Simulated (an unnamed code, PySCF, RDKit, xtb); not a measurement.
**CH5FMoN2O: which of the isomers drawn lies lowest?**

A sample of isomers of CH5FMoN2O is drawn. Aim: find which of them has the lowest free energy at 298.15 K, then its properties. The sample is small against all isomers, and the most stable one of this formula need not be in it. One structure proposed beforehand is put among the starts (marked given), to see whether the search confirms or beats it.

Plan: many cheap relaxations first (GFN2-xTB), then density-functional screening, relaxation at PBE0-D4/def2-SVP, vibrations (at GFN2-xTB) and a final energy. The numbers are computed, not measured.

1 further run of the same task is left out (set aside as unsound or not needed).

### Step 1. Possible bonding patterns

Isomers were drawn by moving bonds and hydrogen atoms under normal valences; this is a sample, not all of them. O–O, O–halogen and N–halogen bonds and N–N–N chains are not drawn. That gives 1 candidate.

| label | SMILES | spin |
| --- | --- | --- |
| c782 | C[O][Mo](=[NH])(=[NH])[F] | singlet |

Candidates are built by distance geometry, with a force field where one applies, in up to four conformers (letters a to d). 6 more come from a given structure, shaken or with two atoms exchanged.

### Step 2. Cheap relaxation of all starts

All 9 starts are relaxed the same way. One of them, c708 (given structure with two atoms exchanged), in full:

Input file start.xyz:

```xyz
11
c708
C      0.250650     1.758980    -1.353040
F      0.756300     2.082150     1.459760
Mo    -0.115590     1.064570     0.194640
N      0.698510    -1.961030     0.171220
N     -1.813030     1.178220     0.538960
O      0.449590    -0.601340     0.293010
H      0.704820    -2.240320    -0.894160
H      1.675830    -2.203380     0.609870
H     -0.081380    -2.536500     0.692670
H      0.292810     2.166130    -2.278830
H     -2.818500     1.292500     0.565890
```

On the command line:

```
xtb start.xyz --gfn 2 --opt --uhf 2
```

Log, cut to the lines that bear on the results:

```text
* xtb version 6.7.1
[...]
          :  # basis functions                  35          :
[...]
          :  # electrons                        38          :
[...]
          :  Hamiltonian                  GFN2-xTB          :
[...]
          :  net charge                          0          :
          :  unpaired electrons                  2          :
[...]
   *** convergence criteria satisfied after 22 iterations ***
[...]
   *** GEOMETRY OPTIMIZATION CONVERGED AFTER 88 ITERATIONS ***
[...]
   *** convergence criteria satisfied after 4 iterations ***
[...]
         ::                     SUMMARY                     ::
         :::::::::::::::::::::::::::::::::::::::::::::::::::::
         :: total energy             -21.308558274854 Eh    ::
         :: gradient norm              0.000795687774 Eh/a0 ::
         :: HOMO-LUMO gap              1.806748687385 eV    ::
         ::.................................................::
         :: SCC energy               -21.446771202815 Eh    ::
         :: -> isotropic ES            0.079532440252 Eh    ::
         :: -> anisotropic ES          0.002833262846 Eh    ::
         :: -> anisotropic XC          0.017183879630 Eh    ::
         :: -> dispersion             -0.006911736242 Eh    ::
         :: repulsion energy           0.138212927961 Eh    ::
         :: add. restraining           0.000000000000 Eh    ::
         :: total charge               0.000000000002 e     ::
         :::::::::::::::::::::::::::::::::::::::::::::::::::::
[...]
        20        1.0000           -0.3291319              -8.9561 (HOMO)
        21                         -0.2627351              -7.1494 (LUMO)
[...]
     #   Z          covCN         q      C6AA      α(0)
     1   6 C        2.766    -0.192    33.030     9.412
     2   9 F        0.733    -0.367    13.121     4.278
     3  42 Mo       3.324     0.768   356.197    45.408
     4   7 N        2.647    -0.167    24.615     7.369
     5   7 N        1.717    -0.444    32.519     8.434
     6   8 O        1.719    -0.296    18.924     5.874
     7   1 H        0.924     0.075     2.035     2.231
     8   1 H        0.859     0.172     1.262     1.760
     9   1 H        0.859     0.176     1.234     1.740
    10   1 H        0.925     0.084     1.935     2.176
    11   1 H        0.860     0.191     1.152     1.681
[...]
     #   Z sym  total        # sym  WBO       # sym  WBO       # sym  WBO
 ---------------------------------------------------------------------------
     1   6 C    3.551 --     3 Mo   1.396    10 H    0.931     7 H    0.921
                             5 N    0.192
     2   9 F    1.119 --     3 Mo   0.990
     3  42 Mo   6.015 --     5 N    2.118     1 C    1.396     6 O    1.182
                             2 F    0.990     4 N    0.123
     4   7 N    3.059 --     6 O    1.011     8 H    0.943     9 H    0.938
                             3 Mo   0.123
     5   7 N    3.358 --     3 Mo   2.118    11 H    0.915     1 C    0.192
     6   8 O    2.340 --     3 Mo   1.182     4 N    1.011
     7   1 H    0.994 --     1 C    0.921
     8   1 H    0.968 --     4 N    0.943
     9   1 H    0.969 --     4 N    0.938
    10   1 H    0.993 --     1 C    0.931
[...]
molecular dipole:
                 x           y           z       tot (Debye)
 q only:        0.217      -0.902      -0.923
   full:        0.943      -1.118      -0.371       3.835
molecular quadrupole (traceless):
[...]
          | TOTAL ENERGY              -21.308558274854 Eh   |
          | GRADIENT NORM               0.000795687774 Eh/α |
          | HOMO-LUMO GAP               1.806748687385 eV   |
           -------------------------------------------------
[...]
```

### Step 3. Distinct minima at GFN2-xTB

9 of the 9 relaxations converged; 3 ended on a minimum already found. 6 distinct structures remain:

| label | start | SMILES after | spin | energy (kcal/mol) |
| --- | --- | --- | --- | --- |
| c910 | altered | [NH][MoH2]1([F])[NH][C]1[OH] ‡ | singlet | 0.0 |
| c782c | drawn | C[O][Mo](=[NH])(=[NH])[F] | singlet | 33.8 |
| c794 | altered | C[O][Mo](=[NH])(=[NH])[F] | singlet | 34.0 |
| c768 | altered | [CH3][O][MoH]1([F])[N][NH]1 ‡ | singlet | 36.0 |
| c117 | altered | C[O][Mo](=[NH])(=[NH])[F] | triplet | 82.1 |
| c708 | altered | [CH2][Mo]([NH])([F])[O][NH2] ‡ | triplet | 136.1 |

‡ marks the bonded skeleton alone, with all bonds drawn single: no Lewis structure was assigned that passes a check against the bond lengths.

GFN2-xTB has no spin polarisation, so it can't rank spin states and is rough for open shells.

### Step 4. Screening with a density functional

A choice of the minima (the low ones first, few conformers of a pattern, up to a cap) and the lowest that fell apart get a single point at r2SCAN-D4/def2-SVP on the tight-binding geometry, and one at HF/STO-3G for comparison. The lowest singlets are also tried as triplets at the same geometry (label ending in t). The first, c782c:

Input file input.yaml:

```yaml
crystal:
  periodic: [false, false, false]
  atoms:
    - {symbol: C, position_ang: [-1.859092, -0.233703, 2.669137]}
    - {symbol: F, position_ang: [-2.971342, 0.383603, -1.396591]}
    - {symbol: Mo, position_ang: [-1.451874, 0.009003, -0.423868]}
    - {symbol: N, position_ang: [-0.824518, -1.497591, -1.014041]}
    - {symbol: "N", position_ang: [-0.329056, 1.302380, -0.705633]}
    - {symbol: O, position_ang: [-1.857307, -0.102197, 1.287405]}
    - {symbol: H, position_ang: [-1.562114, -1.257294, 2.947103]}
    - {symbol: H, position_ang: [-2.864152, -0.033344, 3.062043]}
    - {symbol: H, position_ang: [-1.150458, 0.484112, 3.109791]}
    - {symbol: H, position_ang: [-0.306617, -2.292712, -1.366288]}
    - {symbol: H, position_ang: [0.445434, 1.922582, -0.904967]}
basis:
  gaussian: {orbitals: def2-SVP}
hamiltonian: {xc: {name: r2SCAN}, dispersion: d4}
scf: {lower_state_search: off}
output: {orbitals: {seedname: orbitals}}
```

On the command line:

```
dft run input.yaml --threads 2 --pin off --max-ram 6090MiB --events-out events.jsonl --progress --plain --runs-dir runs
```

Log, cut to the lines that bear on the results:

```text
Warning: RAYON_NUM_THREADS=2 ignored (pool sized by the plan → 2); use --threads N
Functional definition: r2SCAN
  name "r2SCAN"
[...]
1386 factors; their error is unknown
[...]
mean field -10710.78151705 eV, -393.6139607233 hartree, gradient 2.5e-6 eV, S^2 0.000000; 0 other end points of the search recorded, 0 dependent functions left out
reference -10710.78154183 eV, -393.6139616339 hartree; 28, 28 occupied and 98, 98 virtual orbitals, 1386 factors
Total energy: -10710.84846225 eV, -393.6164209138 hartree
Checks for a lower state left out: stability, starts, cluster_reference, orbital_swaps, neighbouring_geometries, increment
```

Wall time 4.5 s (2 threads of AMD EPYC 7R43 (Zen 3), shared host); peak memory 0.16 GiB.

Relative energies in kcal/mol, each column from its lowest structure that stays in one piece:

| label | SMILES | spin | GFN2-xTB | HF/STO-3G | r2SCAN-D4/def2-SVP |
| --- | --- | --- | --- | --- | --- |
| c782c | C[O][Mo](=[NH])(=[NH])[F] | singlet | 33.8 | 0.0 | 0.0 |
| c794 | C[O][Mo](=[NH])(=[NH])[F] | singlet | 34.0 | 0.4 | 0.6 |
| c768 | [CH3][O][MoH]1([F])[N][NH]1 ‡ | singlet | 36.0 | 50.6 | 59.1 |
| c782ct | C[O][Mo](=[NH])(=[NH])[F] | triplet | – | – | 85.1 |
| c910 | [NH][MoH2]1([F])[NH][C]1[OH] ‡ | singlet | 0.0 | 92.6 | 89.5 |
| c768t | [CH3][O][MoH]1([F])[N][NH]1 ‡ | triplet | – | – | 91.8 |

‡ marks the bonded skeleton alone, with all bonds drawn single: no Lewis structure was assigned that passes a check against the bond lengths.

### Step 5. Refinement at PBE0-D4/def2-SVP

3 candidates are relaxed at PBE0-D4/def2-SVP (chosen among the lowest in one piece). The first, c782c:

input.yaml, as its differences from that of step 4:

```diff
@@ -6,4 +6,4 @@
     - {symbol: Mo, position_ang: [-1.451874, 0.009003, -0.423868]}
-    - {symbol: N, position_ang: [-0.824518, -1.497591, -1.014041]}
-    - {symbol: "N", position_ang: [-0.329056, 1.302380, -0.705633]}
+    - {symbol: "N", position_ang: [-0.824518, -1.497591, -1.014041]}
+    - {symbol: N, position_ang: [-0.329056, 1.302380, -0.705633]}
     - {symbol: O, position_ang: [-1.857307, -0.102197, 1.287405]}
@@ -16,4 +16,4 @@
   gaussian: {orbitals: def2-SVP}
-hamiltonian: {xc: {name: r2SCAN}, dispersion: d4}
+hamiltonian: {xc: pbe0, dispersion: d4}
 scf: {lower_state_search: off}
-output: {orbitals: {seedname: orbitals}}
+relax: {f_tol: 0.006}
```

On the command line:

```
dft run input.yaml --threads 2 --pin off --max-ram 6090MiB --events-out events.jsonl --progress --plain --runs-dir runs
```

Log, cut to the lines that bear on the results:

```text
Warning: RAYON_NUM_THREADS=2 ignored (pool sized by the plan → 2); use --threads N
[...]
Functional definition: PBE0
  name "PBE0"
[...]
1407 factors; integrals over basis functions are off by at most 3.1e-4 eV
[...]
mean field -10703.85339215 eV, -393.3593568292 hartree, gradient 4.4e-6 eV, S^2 0.000000; 0 other end points of the search recorded, 0 dependent functions left out
[...]
reference -10703.85344559 eV, -393.3593587930 hartree; 28, 28 occupied and 98, 98 virtual orbitals, 1407 factors
relax step   1: F+E_penalty+E_count = -10704.07876494 eV  Δ(F+E_penalty+E_count) = +0.000e0 eV  max|allowed force component| = 3.149e0 eV/Å  Δτ_max = 0.0000 Å  (18 SCF iters, accepted)
[...]
relax step   6: F+E_penalty+E_count = -10704.34761198 eV  Δ(F+E_penalty+E_count) = -1.270e-2 eV  max|allowed force component| = 3.196e-1 eV/Å  Δτ_max = 0.1163 Å  (23 SCF iters, accepted)
[...]
Atom 2 at    -1.615220    -0.056814    -0.454815 Å, force     0.001147     0.001697     0.000818 eV/Å
Atom 3 at    -0.905479    -1.472687    -1.117101 Å, force    -0.000124    -0.002009    -0.000116 eV/Å
Atom 4 at    -0.409010     1.166351    -0.344088 Å, force    -0.000708    -0.001706     0.000297 eV/Å
Atom 5 at    -2.192385    -0.420081     1.272839 Å, force     0.000604     0.000362     0.002694 eV/Å
Atom 6 at    -1.216433    -1.002379     2.989660 Å, force    -0.001130     0.000556    -0.000012 eV/Å
Atom 7 at    -2.713281    -0.051420     3.211740 Å, force     0.000108    -0.000079    -0.000394 eV/Å
Atom 8 at    -1.213844     0.762914     2.662799 Å, force    -0.000228    -0.000115    -0.000239 eV/Å
Atom 9 at    -0.210699    -2.116256    -1.484796 Å, force    -0.000288     0.001784     0.000263 eV/Å
Atom 10 at     0.540675     1.505856    -0.483724 Å, force     0.000378     0.000699    -0.000589 eV/Å
Dipole moment:     0.607003    -0.094041     0.386632 e Å
Checks for a lower state left out: stability, starts, cluster_reference, orbital_swaps, neighbouring_geometries, increment
```

Wall time 2.3 min (2 threads of AMD EPYC 7R43 (Zen 3), shared host); peak memory 0.3 GiB.

Energy change by step (eV): 0.0000, -0.1491, -0.1987, -0.2329, -0.2561, -0.2688, -0.2725, -0.2725, -0.2733, -0.2736, -0.2700, -0.2740, -0.2748, -0.2760, -0.2771, -0.2785, -0.2790, -0.2792, -0.2791, -0.2793, -0.2794, -0.2794, -0.2794.

After the run. Bond lengths: F2–Mo3 1.866 Å, Mo3–N4 1.717 Å, Mo3–N5 1.721 Å, C1–O6 1.394 Å, Mo3–O6 1.857 Å, C1–H7 1.104 Å, C1–H8 1.102 Å, C1–H9 1.104 Å, N4–H10 1.016 Å, N5–H11 1.018 Å. Some angles: F2–Mo3–N4 109.4°, F2–Mo3–N5 109.2°, F2–Mo3–O6 113.2°, N4–Mo3–N5 108.7°, N4–Mo3–O6 109.0°, N5–Mo3–O6 107.3°, C1–O6–Mo3 139.2°, Mo3–N4–H10 160.9°, Mo3–N5–H11 151.8°, O6–C1–H7 110.5°.

### Step 6. After refinement

| label | spin | r2SCAN-D4/def2-SVP (kcal/mol) | PBE0-D4/def2-SVP, relaxed (kcal/mol) | time | note |
| --- | --- | --- | --- | --- | --- |
| c782c | singlet | 0.0 | 0.0 | 2.3 min |  |
| c794 | singlet | 0.6 | 0.0 | 100 s | same minimum as c782c |
| c768 | singlet | 59.1 | 47.1 | 4 min |  |

c782c: Bond lengths: F2–Mo3 1.866 Å, Mo3–N4 1.717 Å, Mo3–N5 1.721 Å, C1–O6 1.394 Å, Mo3–O6 1.857 Å, C1–H7 1.104 Å, C1–H8 1.102 Å, C1–H9 1.104 Å, N4–H10 1.016 Å, N5–H11 1.018 Å. Some angles: F2–Mo3–N4 109.4°, F2–Mo3–N5 109.2°, F2–Mo3–O6 113.2°, N4–Mo3–N5 108.7°, N4–Mo3–O6 109.0°, N5–Mo3–O6 107.3°, C1–O6–Mo3 139.2°, Mo3–N4–H10 160.9°, Mo3–N5–H11 151.8°, O6–C1–H7 110.5°.

c794: Bond lengths: F2–Mo3 1.866 Å, Mo3–N4 1.717 Å, Mo3–N5 1.721 Å, C1–O6 1.394 Å, Mo3–O6 1.858 Å, C1–H7 1.102 Å, C1–H8 1.104 Å, C1–H9 1.104 Å, N4–H10 1.016 Å, N5–H11 1.018 Å. Some angles: F2–Mo3–N4 109.4°, F2–Mo3–N5 109.2°, F2–Mo3–O6 113.2°, N4–Mo3–N5 108.7°, N4–Mo3–O6 109.0°, N5–Mo3–O6 107.3°, C1–O6–Mo3 139.0°, Mo3–N4–H10 160.8°, Mo3–N5–H11 152.0°, O6–C1–H7 109.1°.

c768: Bond lengths: F2–Mo3 1.858 Å, Mo3–N4 1.902 Å, Mo3–N5 1.854 Å, N4–N5 1.290 Å, C1–O6 1.406 Å, Mo3–O6 1.850 Å, C1–H7 1.102 Å, C1–H8 1.102 Å, C1–H9 1.102 Å, N4–H10 1.018 Å, Mo3–H11 1.663 Å. Some angles: F2–Mo3–N4 131.8°, F2–Mo3–N5 121.0°, F2–Mo3–O6 107.5°, N4–Mo3–N5 40.2°, N4–Mo3–O6 120.7°, N5–Mo3–O6 111.5°, Mo3–N4–N5 68.0°, Mo3–N5–N4 71.9°, C1–O6–Mo3 133.3°, F2–Mo3–H11 94.0°.

### Step 7. Are they minima? Harmonic frequencies

The lowest few in one piece go on as finalists. In this search the thermal terms come from GFN2-xTB at its own nearest minimum. The first, c782c:

Input file start.xyz:

```xyz
11
c782c
C     -1.810620    -0.163143     2.589120
F     -2.984800     0.532498    -1.577544
Mo    -1.615220    -0.056814    -0.454815
N     -0.905479    -1.472687    -1.117101
N     -0.409010     1.166351    -0.344088
O     -2.192385    -0.420081     1.272839
H     -1.216433    -1.002379     2.989660
H     -2.713281    -0.051420     3.211740
H     -1.213844     0.762914     2.662799
H     -0.210699    -2.116256    -1.484796
H      0.540675     1.505856    -0.483724
```

On the command line:

```
xtb start.xyz --gfn 2 --ohess tight
```

Log, cut to the lines that bear on the results:

```text
* xtb version 6.7.1
[...]
          :  # basis functions                  35          :
[...]
          :  # electrons                        38          :
[...]
          :  Hamiltonian                  GFN2-xTB          :
[...]
          :  net charge                          0          :
          :  unpaired electrons                  0          :
[...]
   *** convergence criteria satisfied after 16 iterations ***
[...]
   *** GEOMETRY OPTIMIZATION CONVERGED AFTER 21 ITERATIONS ***
[...]
   *** convergence criteria satisfied after 3 iterations ***
[...]
         ::                     SUMMARY                     ::
         :::::::::::::::::::::::::::::::::::::::::::::::::::::
         :: total energy             -21.471519074784 Eh    ::
         :: gradient norm              0.000249036971 Eh/a0 ::
         :: HOMO-LUMO gap              3.167015703580 eV    ::
         ::.................................................::
         :: SCC energy               -21.637539799754 Eh    ::
         :: -> isotropic ES            0.101372628021 Eh    ::
         :: -> anisotropic ES          0.006620340423 Eh    ::
         :: -> anisotropic XC          0.012946061422 Eh    ::
         :: -> dispersion             -0.006852953708 Eh    ::
         :: repulsion energy           0.166020724969 Eh    ::
         :: add. restraining           0.000000000000 Eh    ::
         :: total charge              -0.000000000000 e     ::
         :::::::::::::::::::::::::::::::::::::::::::::::::::::
[...]
        19        2.0000           -0.3641276              -9.9084 (HOMO)
        20                         -0.2477420              -6.7414 (LUMO)
[...]
molecular dipole:
                 x           y           z       tot (Debye)
 q only:        0.563      -0.356       1.413
   full:       -0.228      -0.214       1.746       4.507
molecular quadrupole (traceless):
[...]
          | TOTAL ENERGY              -21.471519074785 Eh   |
          | TOTAL ENTHALPY            -21.393437214659 Eh   |
          | TOTAL FREE ENERGY         -21.437972302384 Eh   |
          | GRADIENT NORM               0.000248937458 Eh/α |
[...]
```

### Step 8. Zero-point energy and free-energy terms

As xtb prints them, at 298.15 K, with its own treatment of low modes:

| label | SMILES | spin | lowest mode (cm⁻¹) | zero-point (kcal/mol) | G − E (kcal/mol) |
| --- | --- | --- | --- | --- | --- |
| c782c | C[O][Mo](=[NH])(=[NH])[F] | singlet | 50 | 42.7 | 21.1 |
| c768 | [CH3][O][MoH]1([F])[N][NH]1 ‡ | singlet | 75 | 42.1 | 20.9 |

‡ marks the bonded skeleton alone, with all bonds drawn single: no Lewis structure was assigned that passes a check against the bond lengths.

### Step 9. Energies at the top level

Each finalist gets a single point at CCSD(T)/def2-SVP + MP2/def2-TZVPP - MP2/def2-SVP.

c782c, CCSD(T)/def2-SVP:

Input file input.yaml:

```yaml
crystal:
  periodic: [false, false, false]
  atoms:
    - symbol: C
      position_ang: [-1.810620, -0.163143, 2.589120]
    - symbol: F
      position_ang: [-2.984800, 0.532498, -1.577544]
    - symbol: Mo
      position_ang: [-1.615220, -0.056814, -0.454815]
    - symbol: "N"
      position_ang: [-0.905479, -1.472687, -1.117101]
    - symbol: N
      position_ang: [-0.409010, 1.166351, -0.344088]
    - symbol: O
      position_ang: [-2.192385, -0.420081, 1.272839]
    - symbol: H
      position_ang: [-1.216433, -1.002379, 2.989660]
    - symbol: H
      position_ang: [-2.713281, -0.051420, 3.211740]
    - symbol: H
      position_ang: [-1.213844, 0.762914, 2.662799]
    - symbol: H
      position_ang: [-0.210699, -2.116256, -1.484796]
    - symbol: H
      position_ang: [0.540675, 1.505856, -0.483724]
basis:
  gaussian: {orbitals: def2-SVP}
correlation: {method: ccsd_t, frozen_orbitals: {H: 0, F: 1, Mo: 0, C: 1, "N": 1, O: 1}}
```

On the command line:

```
dft run input.yaml --threads 2 --pin off --max-ram 6090MiB --events-out events.jsonl --progress --plain --runs-dir runs
```

Log, cut to the lines that bear on the results:

```text
Warning: RAYON_NUM_THREADS=2 ignored (pool sized by the plan → 2); use --threads N
Functional definition: HF
  name "HF"
[...]
1277 factors; integrals over basis functions are off by at most 1.3e-3 eV
[...]
mean field -10646.42405287 eV, -391.2488675377 hartree, gradient 1.6e-6 eV, S^2 0.000000; 0 other end points of the search recorded, 0 dependent functions left out; unrestricted orbitals would lower it
[...]
5 core orbitals not correlated: weight in the atoms' cores, before any rotation towards them, 1.000 or more for the frozen orbitals, at most 0.000 for the correlated occupied ones
reference -10646.42405287 eV, -391.2488675377 hartree; 23, 23 occupied and 98, 98 virtual orbitals, 1277 factors
second order -35.69947208 eV of doubles, -0.00000000 eV of singles
cycle   1  -32.29145920 eV  change     3.4e0 eV  update   2.9e-1
[...]
cycle  12  -34.49127609 eV  change    3.9e-5 eV  update   1.5e-5
perturbative correction -1.68106342 eV, -0.0617779411 hartree
Total energy: -10682.59639238 eV, -392.5781764959 hartree
```

Run time: 63 s. Hardware: 2 threads of AMD EPYC 7R43 (Zen 3), shared host; peak memory 1 GiB.

(Part 1 of 2 ends here.)
